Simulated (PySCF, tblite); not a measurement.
# C4H2F4N2Se: geometry, infrared bands, NMR shifts, spin-spin couplings and electronic excitations

Wanted: the infrared bands, NMR shifts, spin-spin couplings and electronic excitations of C4H2F4N2Se (`Fc1n[se]nc1CC(F)(F)F`), by calculation.

Computed with tblite 0.8.0 and PySCF 2.14.0, with density-fitted response routines of our own, on a single molecule in the gas phase. Atoms are numbered from 0 throughout.

### Step 1. The starting structure

13 atoms, charge 0, multiplicity 1; geometry from: force field or distance geometry start.

Bonds of the start (Å): F0–C1 1.32, C1–N2 1.32, N2–Se3 1.75, Se3–N4 1.75, N4–C5 1.31, C5–C6 1.49, C6–C7 1.53, C7–F8 1.34, C7–F9 1.34, C7–F10 1.33, C5–C1 1.42, C6–H11 1.09, C6–H12 1.08.

### Step 2. Optimising the geometry with GFN2-xTB

What the job is given:

```
{"job": {"kind": "relax", "xc": "GFN2-xTB", "basis": "xTB"}, "charge": 0, "multiplicity": 1}
F      1.286300     1.895900     0.706500
C      1.576800     0.681500     0.290900
N      2.773500     0.174900     0.512000
Se     2.817100    -1.423200    -0.202200
N      1.153600    -1.303700    -0.744300
C      0.652200    -0.142500    -0.410900
C     -0.757100     0.233900    -0.712500
C     -1.654500    -0.177600     0.452200
F     -2.932600     0.142900     0.210800
F     -1.639900    -1.501700     0.674400
F     -1.320700     0.406300     1.598000
H     -0.858400     1.307600    -0.837800
H     -1.109500    -0.292800    -1.590400
```

Command:

```sh
$ OMP_NUM_THREADS=2 python probes_run.py task.json out
```

One launch serves the whole session: the jobs run in the order shown.

What it wrote:

```text
step      E/eV     max force
  0   -1021.54704    0.883
  1   -1021.55963    0.478
  2   -1021.56207    0.086
  3   -1021.56259    0.053
  4   -1021.56299    0.039
  5   -1021.56308    0.028
  6   -1021.56316    0.019
  7   -1021.56319    0.016
  8   -1021.56321    0.013
  9   -1021.56323    0.010
 10   -1021.56324    0.011
 11   -1021.56325    0.010
```

Along the way:

```csv
step,energy from step 0 (eV),largest force (eV/Å)
0,0.0000,0.8830
1,-0.0126,0.4781
2,-0.0150,0.0859
3,-0.0155,0.0532
4,-0.0159,0.0389
5,-0.0160,0.0282
6,-0.0161,0.0194
7,-0.0161,0.0156
8,-0.0162,0.0126
9,-0.0162,0.0104
10,-0.0162,0.0112
11,-0.0162,0.0099
```

Distances of close pairs at the start and the end, largest changes first:

```csv
bond,before (Å),after (Å),change (Å)
C1–N2,1.318,1.300,-0.018
C7–F10,1.329,1.339,+0.010
C6–H12,1.083,1.091,+0.008
F0–C1,1.316,1.323,+0.007
C6–H11,1.086,1.092,+0.006
C7–F9,1.343,1.337,-0.006
Se3–N4,1.754,1.760,+0.006
N2–Se3,1.751,1.756,+0.005
```

The next job starts from the end point, and lists it.

### Step 3. Harmonic vibrations with GFN2-xTB

What the job is given:

```
{"job": {"kind": "ir", "xc": "GFN2-xTB", "basis": "xTB"}, "charge": 0, "multiplicity": 1}
F      1.280655     1.899165     0.706091
C      1.583781     0.678298     0.296697
N      2.767157     0.180337     0.501867
Se     2.817747    -1.430847    -0.195683
N      1.152994    -1.302384    -0.750863
C      0.656910    -0.141457    -0.408011
C     -0.758817     0.230630    -0.706683
C     -1.661129    -0.182606     0.450077
F     -2.938129     0.146962     0.214169
F     -1.636762    -1.500521     0.672473
F     -1.316479     0.408646     1.600744
H     -0.857370     1.310545    -0.835828
H     -1.103725    -0.295312    -1.598249
```

What it wrote:

```text
mode    cm-1     km/mol
  1      24.5      0.37
  2      42.5      0.64
  3      68.4      1.26
  4     198.9      3.28
  5     209.2      1.22
  6     261.5      0.56
  7     286.3      0.87
  8     333.7      2.26
  9     379.9     10.90
 10     433.8      9.15
 11     467.8     33.33
 12     473.1     11.13
 13     488.7     31.82
 14     571.2     25.02
 15     593.5     10.40
 16     676.4     24.37
 17     722.6     33.75
 18     754.3     43.67
 19     817.5      9.05
 20     844.8      8.30
 21     914.5      9.06
 22    1039.6    124.57
 23    1067.6    305.43
 24    1166.4    204.31
 25    1173.0    205.81
 26    1187.7     77.97
 27    1279.8     93.10
 28    1346.5    138.39
 29    1406.2     14.48
 30    1456.4     86.30
 31    1523.7     38.94
 32    2993.4      0.14
 33    3009.6      0.13
```

Which atoms move in the most intense modes:

```csv
cm⁻¹,km/mol,atoms
1040,124.6,"H11 28 %, C7 27 %, H12 17 %"
1068,305.4,"C7 68 %, F8 20 %"
1166,204.3,C7 51 %
1173,205.8,"C7 42 %, H12 17 %, H11 17 %"
1188,78.0,"C1 21 %, C7 19 %, H12 17 %, C5 15 %"
1280,93.1,"C6 31 %, H11 28 %, H12 27 %"
1346,138.4,"C5 42 %, C1 37 %"
1456,86.3,"C1 34 %, C5 33 %, N4 12 %, N2 12 %"
```

### Step 4. Geometry optimisation at PBE0-D3(BJ)/def2-SVP

What the job is given:

```
{"job": {"xc": "PBE0", "basis": "def2-SVP", "d3": "d3bj", "grid": 1, "shake": 0.01, "kind": "geom"}, "charge": 0, "multiplicity": 1}
F      1.301060     1.873610     0.710270
C      1.578100     0.673770     0.294540
N      2.746960     0.178020     0.493210
Se     2.850980    -1.428590    -0.199210
N      1.150180    -1.309060    -0.761410
C      0.653000    -0.136640    -0.410400
C     -0.749240     0.228630    -0.706440
C     -1.645670    -0.177150     0.445020
F     -2.939960     0.152370     0.233520
F     -1.639460    -1.502960     0.682500
F     -1.325340     0.405730     1.609570
H     -0.851570     1.311460    -0.829130
H     -1.132010    -0.285100    -1.607850
```

What it wrote:

```text
step   0  E = -3062.30482695  max force = 0.030086
step   1  E = -3062.31024771  max force = 0.013637
step   2  E = -3062.31079822  max force = 0.006406
step   3  E = -3062.31113241  max force = 0.002663
step   4  E = -3062.31115087  max force = 0.001854
step   5  E = -3062.31119922  max force = 0.000415
step   6  E = -3062.31120139  max force = 0.000186
optimisation converged
```

It took 71 s on 2 threads of Intel Xeon Platinum 8488C, shared host; peak memory 0.92 GiB.

Step by step:

```csv
step,energy from step 0 (eV),largest force component (eV/Å)
0,0.0000,1.5471
1,-0.1475,0.7012
2,-0.1625,0.3294
3,-0.1716,0.1369
4,-0.1721,0.0953
5,-0.1734,0.0213
6,-0.1735,0.0096
```

Distances of close pairs at the start and the end, largest changes first:

```csv
bond,before (Å),after (Å),change (Å)
N2–Se3,1.753,1.795,+0.043
C1–C5,1.418,1.450,+0.033
N4–C5,1.321,1.302,-0.019
C7–F8,1.352,1.334,-0.018
F0–C1,1.300,1.316,+0.017
C5–C6,1.479,1.495,+0.016
C7–F9,1.347,1.331,-0.015
C6–H12,1.106,1.098,-0.008
```

The next job starts from the end point, and lists it.

```csv
at the end point,value
point group (found at 0.08 Å tolerance),C1
"rotational constants (GHz, main isotopes)","1.727, 0.456, 0.395"
dipole moment (D),1.99
```

### Step 5. Nuclear shieldings: PBE0/pcSseg-1

What the job is given:

```
{"job": {"kind": "nmr", "xc": "PBE0", "basis": "pcSseg-1"}, "charge": 0, "multiplicity": 1}
F      1.283490     1.786129     0.745974
C      1.615727     0.575663     0.349540
N      2.782208     0.088449     0.586607
Se     2.801721    -1.550193    -0.146657
N      1.110513    -1.402164    -0.749524
C      0.666567    -0.231714    -0.392527
C     -0.723192     0.221073    -0.704912
C     -1.693924    -0.063178     0.422344
F     -2.908647     0.397352     0.119527
F     -1.800512    -1.368767     0.660798
F     -1.306683     0.524268     1.558908
H     -0.744030     1.304786    -0.887530
H     -1.089375    -0.298783    -1.599532
```

Method: GIAO PBE0/pcSseg-1 NMR shielding, non-relativistic, gas phase.

What it wrote:

```text
coarse grid: 64440 points
cycle   1  E = -3062.5901408965  dE =  1.170e+00  |g| = 1.218e+00  |ddm| = 3.833e+00
cycle   2  E = -3062.4055694711  dE =  1.846e-01  |g| = 1.580e+00  |ddm| = 1.494e+00
cycle   3  E = -3062.7684521083  dE = -3.629e-01  |g| = 2.084e-01  |ddm| = 9.707e-01
cycle   4  E = -3062.7732411065  dE = -4.789e-03  |g| = 1.193e-01  |ddm| = 2.158e-01
cycle   5  E = -3062.7761818262  dE = -2.941e-03  |g| = 2.726e-02  |ddm| = 1.189e-01
cycle   6  E = -3062.7763315553  dE = -1.497e-04  |g| = 6.048e-03  |ddm| = 2.699e-02
cycle   7  E = -3062.7763363477  dE = -4.792e-06  |g| = 4.323e-03  |ddm| = 8.093e-03
cycle   8  E = -3062.7763402534  dE = -3.906e-06  |g| = 1.010e-03  |ddm| = 3.681e-03
final grid: 137056 points
cycle   9  E = -3062.7763360735  dE =  6.128e-07  |g| = 1.982e-03  |ddm| = 2.419e-03
cycle  10  E = -3062.7763325040  dE =  3.570e-06  |g| = 4.444e-03  |ddm| = 4.722e-03
cycle  11  E = -3062.7763368883  dE = -4.384e-06  |g| = 4.130e-04  |ddm| = 3.435e-03
cycle  12  E = -3062.7763369272  dE = -3.887e-08  |g| = 3.997e-05  |ddm| = 3.817e-04
cycle  13  E = -3062.7763369276  dE = -4.075e-10  |g| = 8.819e-06  |ddm| = 4.656e-05
converged SCF energy = -3062.7763369276

GIAO shielding tensors (ppm)
atom      isotropic    diamagn.    paramagn.     s11        s22        s33       span
  0 F      263.755     473.780    -210.025     91.996    315.806    383.462    291.466
  1 C       21.605     245.312    -223.706    -59.443     40.552     83.707    143.150
  2 N      -94.684     330.876    -425.560   -341.305   -135.571    192.825    534.130
  3 Se     434.711    2997.164   -2562.453   -180.420    634.791    849.763   1030.183
  4 N     -181.614     322.571    -504.185   -495.975   -234.348    185.482    681.458
  5 C       34.898     254.749    -219.851    -44.434     34.911    114.218    158.653
  6 C      146.644     247.411    -100.767    125.854    147.785    166.292     40.438
  7 C       55.179     241.634    -186.455     53.232     55.468     56.837      3.605
  8 F      251.231     469.741    -218.510    168.507    247.081    338.104    169.597
  9 F      254.854     473.746    -218.892    174.426    260.945    329.192    154.765
 10 F      256.343     475.294    -218.950    177.130    257.256    334.644    157.515
 11 H       27.856      28.924      -1.067     24.485     27.642     31.442      6.957
 12 H       27.732      28.348      -0.616     23.611     27.444     32.141      8.530
```

Wall time 30 s (2 threads of Intel Xeon Platinum 8488C, shared host); peak memory 1.9 GiB.

Shifts follow as δ = σ(reference) − σ, with reference shieldings (ppm) from runs at the same level and on the same kind of geometry: ¹H TMS 31.27, ¹³C TMS 184.4, ¹⁹F CFCl3 177.2, ¹⁵N NH3 265.7, ⁷⁷Se Me2Se 1770. The references are single molecules in the gas phase, so shifts against H2O, NH3, PH3, H3PO4 or CFCl3 are not on the usual liquid scales and can be off by tens of ppm. Atoms listed in one row are averaged.

```csv
atoms,environment,σ (ppm),δ (ppm)
C1,aromatic carbon bearing fluorine,21.6,162.8
C5,substituted aromatic carbon next to a ring nitrogen,34.9,149.5
C7,CF3 carbon,55.2,129.2
C6,sp3 CH2 on an aromatic ring,146.6,37.8
"H11, H12",hydrogen on an sp3 CH2 on an aromatic ring,27.79,3.47
"F8, F9, F10",fluorine of a CF3 group,254.1,-76.9
F0,aryl fluorine,263.8,-86.5
N4,pyridine-type nitrogen of an azole,-181.6,447.3
N2,pyridine-type nitrogen of an azole,-94.7,360.4
Se3,"selenium bonded to 2 N, in a 5-membered ring",435,1335
```

The run also stored atomic charges by several schemes (e):

```csv
atoms,Mulliken,IAO,Hirshfeld,ESP fit
F0,-0.23,-0.24,-0.05,-0.16
C1,0.57,0.36,0.12,0.44
N2,-0.52,-0.46,-0.22,-0.46
Se3,0.56,0.68,0.30,0.39
N4,-0.49,-0.43,-0.19,-0.42
C5,-0.05,0.06,0.03,0.26
C6,-0.20,-0.32,-0.10,-0.51
C7,0.79,0.82,0.26,0.65
"F8, F9, F10",-0.26,-0.28,-0.09,-0.20
```

Mayer bond orders: F0–C1 1.00, C1–N2 1.62, N2–Se3 1.12, Se3–N4 1.17, N4–C5 1.59, C5–C6 0.99, C6–C7 1.01, C7–F8 1.01, C7–F9 1.02, C7–F10 1.01, C5–C1 1.09.

Ring of atoms C1, N2, Se3, N4, C5: NICS(0) -12.0, NICS(1) -10.3, NICS(1)zz -23.9 ppm (means of both faces).

Orbitals, density, ELF and potential are computed afterwards from the orbital file.

Frontier orbitals at PBE0/pcSseg-1, with the share of their density that lies nearest to each atom:

```csv
orbital,energy (eV),lies on
HOMO,-7.80,"Se3 57 %; C1, C5 about 14 % each"
LUMO,-2.19,N4 29 %; N2 20 %; Se3 18 %
```

ELF in a plane through or near 5 of the atoms.

Ten even steps from '0' (0.00) to '9' (0.96):
```
0000000000000000000000000000
0000000000000000000000000000
0000000000000000000000000000
0000000012321000000000000000
0000000036876310000000000000
0000021027769620000000000000
0000465114868510000001000000
0002688654562000000045310000
0001688783375112332389720000
0000267764796775884576840000
0000246510423795894489830000
0024664432562775662147620000
0168962268337201100001100000
0168984467338300000000000000
0047997436999610000000000000
0012553002788510000000000000
0000110000244100000000000000
0000000000000000000000000000
0000000000000000000000000000
0000000000000000000000000000
```
The map spans 11.1 Å across and 9.3 Å up, centred on the molecule. Atoms in the plane (x, y in Å): F0 (-1.1, 2.0), C1 (-1.6, 0.8), N4 (-1.2, -1.5), C5 (-0.7, -0.3), F8 (2.9, 0.2).

log10 of the density (e/Å³) in the same plane.

Values, 10 rows by 14 columns:
```
-4.0 -4.0 -4.0 -4.0 -4.0 -4.0 -4.0 -4.0 -4.0 -4.0 -4.0 -4.0 -4.0 -4.0
-4.0 -4.0 -4.0 -4.0 -2.9 -2.1 -2.3 -3.4 -4.0 -4.0 -4.0 -4.0 -4.0 -4.0
-4.0 -4.0 -3.4 -2.7 -1.2 -0.1 -0.4 -1.7 -3.3 -3.7 -4.0 -4.0 -4.0 -4.0
-4.0 -2.9 -1.7 -1.1 -0.6  0.6  0.3 -1.2 -1.7 -1.8 -1.8 -2.1 -3.6 -4.0
-4.0 -2.3 -1.0  0.1  0.3  0.8 -0.3 -0.7 -0.4 -0.5  0.3 -0.2 -2.0 -4.0
-3.4 -2.0 -1.0 -0.2 -0.5 -0.1  1.3  0.1  0.2 -0.1  0.5  0.0 -1.9 -4.0
-2.9 -1.6 -0.5  0.5  0.0  0.6  0.1 -0.8 -0.9 -1.2 -1.5 -1.8 -3.3 -4.0
-3.2 -1.8 -1.0 -0.5 -0.6  0.1 -0.3 -1.5 -2.1 -2.2 -2.9 -4.0 -4.0 -4.0
-4.0 -2.9 -2.3 -2.1 -2.1 -1.7 -1.9 -2.6 -3.8 -4.0 -4.0 -4.0 -4.0 -4.0
-4.0 -4.0 -4.0 -3.9 -4.0 -4.0 -4.0 -4.0 -4.0 -4.0 -4.0 -4.0 -4.0 -4.0
```
The map spans 11.1 Å across and 9.3 Å up, centred on the molecule. Atoms in the plane (x, y in Å): F0 (-1.1, 2.0), C1 (-1.6, 0.8), N4 (-1.2, -1.5), C5 (-0.7, -0.3), F8 (2.9, 0.2).

On the surface of density 0.002 e/bohr³ the electrostatic potential runs from -1.16 V near N2 to 1.51 V near Se3.

### Step 6. Spin-spin couplings: B3LYP/pcSseg-1+pcJ-1

The job, as its differences from that of step 5:

```diff
@@ -1,2 +1,2 @@
-{"job": {"kind": "nmr", "xc": "PBE0", "basis": "pcSseg-1"}, "charge": 0, "multiplicity": 1}
+{"job": {"kind": "j", "xc": "B3LYP", "basis": "pcJ-1"}, "charge": 0, "multiplicity": 1}
 F      1.283490     1.786129     0.745974
```

Level: B3LYP/pcJ-1 Se:pcSseg-1 indirect spin-spin coupling, non-relativistic, gas phase.

What it wrote:

```text
coarse grid: 64440 points
cycle   1  E = -3063.6193997042  dE =  1.084e+00  |g| = 1.309e+00  |ddm| = 3.779e+00
cycle   2  E = -3063.3390603363  dE =  2.803e-01  |g| = 1.833e+00  |ddm| = 1.669e+00
cycle   3  E = -3063.8164611805  dE = -4.774e-01  |g| = 2.372e-01  |ddm| = 1.105e+00
cycle   4  E = -3063.8217900143  dE = -5.329e-03  |g| = 1.477e-01  |ddm| = 2.358e-01
cycle   5  E = -3063.8261980051  dE = -4.408e-03  |g| = 3.594e-02  |ddm| = 1.369e-01
cycle   6  E = -3063.8264462533  dE = -2.482e-04  |g| = 1.049e-02  |ddm| = 3.474e-02
cycle   7  E = -3063.8264651012  dE = -1.885e-05  |g| = 5.631e-03  |ddm| = 1.137e-02
cycle   8  E = -3063.8264713364  dE = -6.235e-06  |g| = 1.474e-03  |ddm| = 4.600e-03
final grid: 137056 points
cycle   9  E = -3063.8264511075  dE =  1.392e-06  |g| = 2.935e-03  |ddm| = 3.552e-03
cycle  10  E = -3063.8264426224  dE =  8.485e-06  |g| = 6.796e-03  |ddm| = 7.445e-03
cycle  11  E = -3063.8264528120  dE = -1.019e-05  |g| = 8.229e-04  |ddm| = 5.429e-03
cycle  12  E = -3063.8264529616  dE = -1.496e-07  |g| = 9.594e-05  |ddm| = 7.102e-04
cycle  13  E = -3063.8264529641  dE = -2.494e-09  |g| = 1.569e-05  |ddm| = 9.938e-05
cycle  14  E = -3063.8264529641  dE = -3.320e-11  |g| = 5.640e-06  |ddm| = 1.281e-05
converged SCF energy = -3063.8264529641

Indirect spin-spin couplings (Hz)
  i      j    bonds     total        FC       PSO       DSO        SD
  0 F    1 C    1   -348.687  -323.614   -25.534     1.261    -0.799
  0 F    2 N    2    -37.281   -44.871    13.549    -0.021    -5.938
  0 F    4 N    3      2.499     3.533    -1.991     0.116     0.840
  0 F    5 C    2     39.372    48.464   -11.051     0.212     1.747
  0 F    6 C    3     -3.895    -3.527    -0.509     0.221    -0.080
  0 F    7 C    4      0.825     0.777    -0.117     0.160     0.005
  0 F    9 F    5      0.797     0.580     1.202    -0.613    -0.372
  0 F   10 F    5     13.681    13.461    -2.871     1.190     1.901
  0 F   11 H    4      1.811     2.020    -1.803     1.636    -0.043
  0 F   12 H    4      0.350     0.306     1.044    -0.979    -0.021
  1 C    8 F    4      1.625     1.514     0.266    -0.133    -0.023
  1 C   11 H    3      1.702     1.722    -0.407     0.387         -
  1 C   12 H    3      4.590     4.451     0.281    -0.142         -
  4 N    8 F    4     -1.875    -1.787    -0.129     0.053    -0.012
  4 N    9 F    4     -0.841    -0.783     0.179    -0.146    -0.090
  4 N   11 H    3     -4.757    -4.837     0.004     0.077         -
  4 N   12 H    3     -2.138    -2.257     0.304    -0.185         -
  5 C    8 F    3     10.155    10.039     0.327    -0.144    -0.068
  5 C    9 F    3     -0.895    -1.221    -0.085     0.331     0.080
  5 C   10 F    3     -0.730    -0.653    -0.474     0.374     0.023
  5 C   11 H    2     -5.169    -5.202    -0.328     0.362         -
  5 C   12 H    2     -6.944    -6.910    -0.364     0.330         -
  6 C    8 F    2     36.981    40.944    -4.601     0.139     0.500
  6 C    9 F    2     32.761    35.522    -3.924     0.155     1.007
  6 C   10 F    2     31.955    34.720    -3.988     0.173     1.049
  6 C   11 H    1    138.048   136.325     0.444     1.279         -
  6 C   12 H    1    141.326   139.710     0.368     1.248         -
  7 C    8 F    1   -343.851  -318.474   -35.677     1.472     8.829
  7 C    9 F    1   -347.244  -320.006   -37.277     1.518     8.521
  7 C   10 F    1   -342.186  -317.956   -34.969     1.541     9.198
  7 C   11 H    2     -7.901    -7.947    -0.462     0.508         -
  7 C   12 H    2     -7.715    -7.764    -0.431     0.480         -
  8 F    9 F    2     57.772    39.095   -29.057    -0.271    48.005
  8 F   10 F    2     67.731    41.029   -22.409    -0.203    49.314
  8 F   11 H    3      1.597     1.922    -0.268     0.537    -0.594
  8 F   12 H    3      0.413     0.590    -0.033     0.341    -0.486
  9 F   10 F    2     55.315    37.607   -30.617    -0.077    48.403
  9 F   11 H    3     25.746    26.648     0.957    -1.835    -0.022
  9 F   12 H    3      2.703     2.463     0.205     0.467    -0.431
 10 F   11 H    3      1.138     0.835     0.223     0.460    -0.381
 10 F   12 H    3     26.696    27.492     1.069    -1.842    -0.023
 11 H   12 H    2    -14.895   -15.260     1.588    -1.223         -
```

It took 73 s on 2 threads of Intel Xeon Platinum 8488C, shared host; peak memory 1.9 GiB.

Beyond four bonds or across contacts, the largest of 1 Hz or more: F0–F10 13.7 Hz.

Couplings of 1 Hz or more over one to four bonds, nine at most for each number, with means over like pairs (isotopes 13C, 19F, 1H, 15N):

```csv
pair,bonds,J (Hz),Fermi contact (Hz),dihedral (°)
F0–C1,1,-348.7,-323.6,–
C7–F8,1,-344.4,-318.8,–
C6–H11,1,139.7,138.0,–
F8–F9,2,60.3,39.2,–
F0–C5,2,39.4,48.5,–
F0–N2,2,-37.3,-44.9,–
C6–F8,2,33.9,37.1,–
H11–H12,2,-14.9,-15.3,–
C7–H11,2,-7.8,-7.9,–
C5–H11,2,-6.1,-6.1,–
F8–H11,3,9.7,10.0,–
F0–C6,3,-3.9,-3.5,-2
N4–H11,3,-3.4,-3.5,–
C1–H11,3,3.1,3.1,–
C5–F8,3,2.8,2.7,–
F0–N4,3,2.5,3.5,179
F0–H11,4,1.1,1.2,–
```

Means hide unlike values in this fixed geometry: F8–H11 from 0.4 to 26.7 Hz; C5–F8 from -0.9 to 10.2 Hz. They hold only if the pairs exchange fast.

The spin-dipole term was solved for some atoms only; pairs without it lack that part.

The response was solved for the nuclei of F, H alone, so couplings that need other nuclei can be missing.

Quadrupole couplings from the field gradients of the same density:

```csv
atom,isotope,eQq/h (MHz),η
N4,14N,-4.570,0.08
N2,14N,-4.015,0.15
```

Joined with the shifts from before (PBE0/pcSseg-1, unscaled), the couplings predict the line list below for 300 MHz.

¹H NMR δ 3.47 (qd, J = 9.7, 1.1 Hz, 2H). The letters are first-order; like nuclei with unlike couplings give more lines.

(Continued in part 2 of 2.)
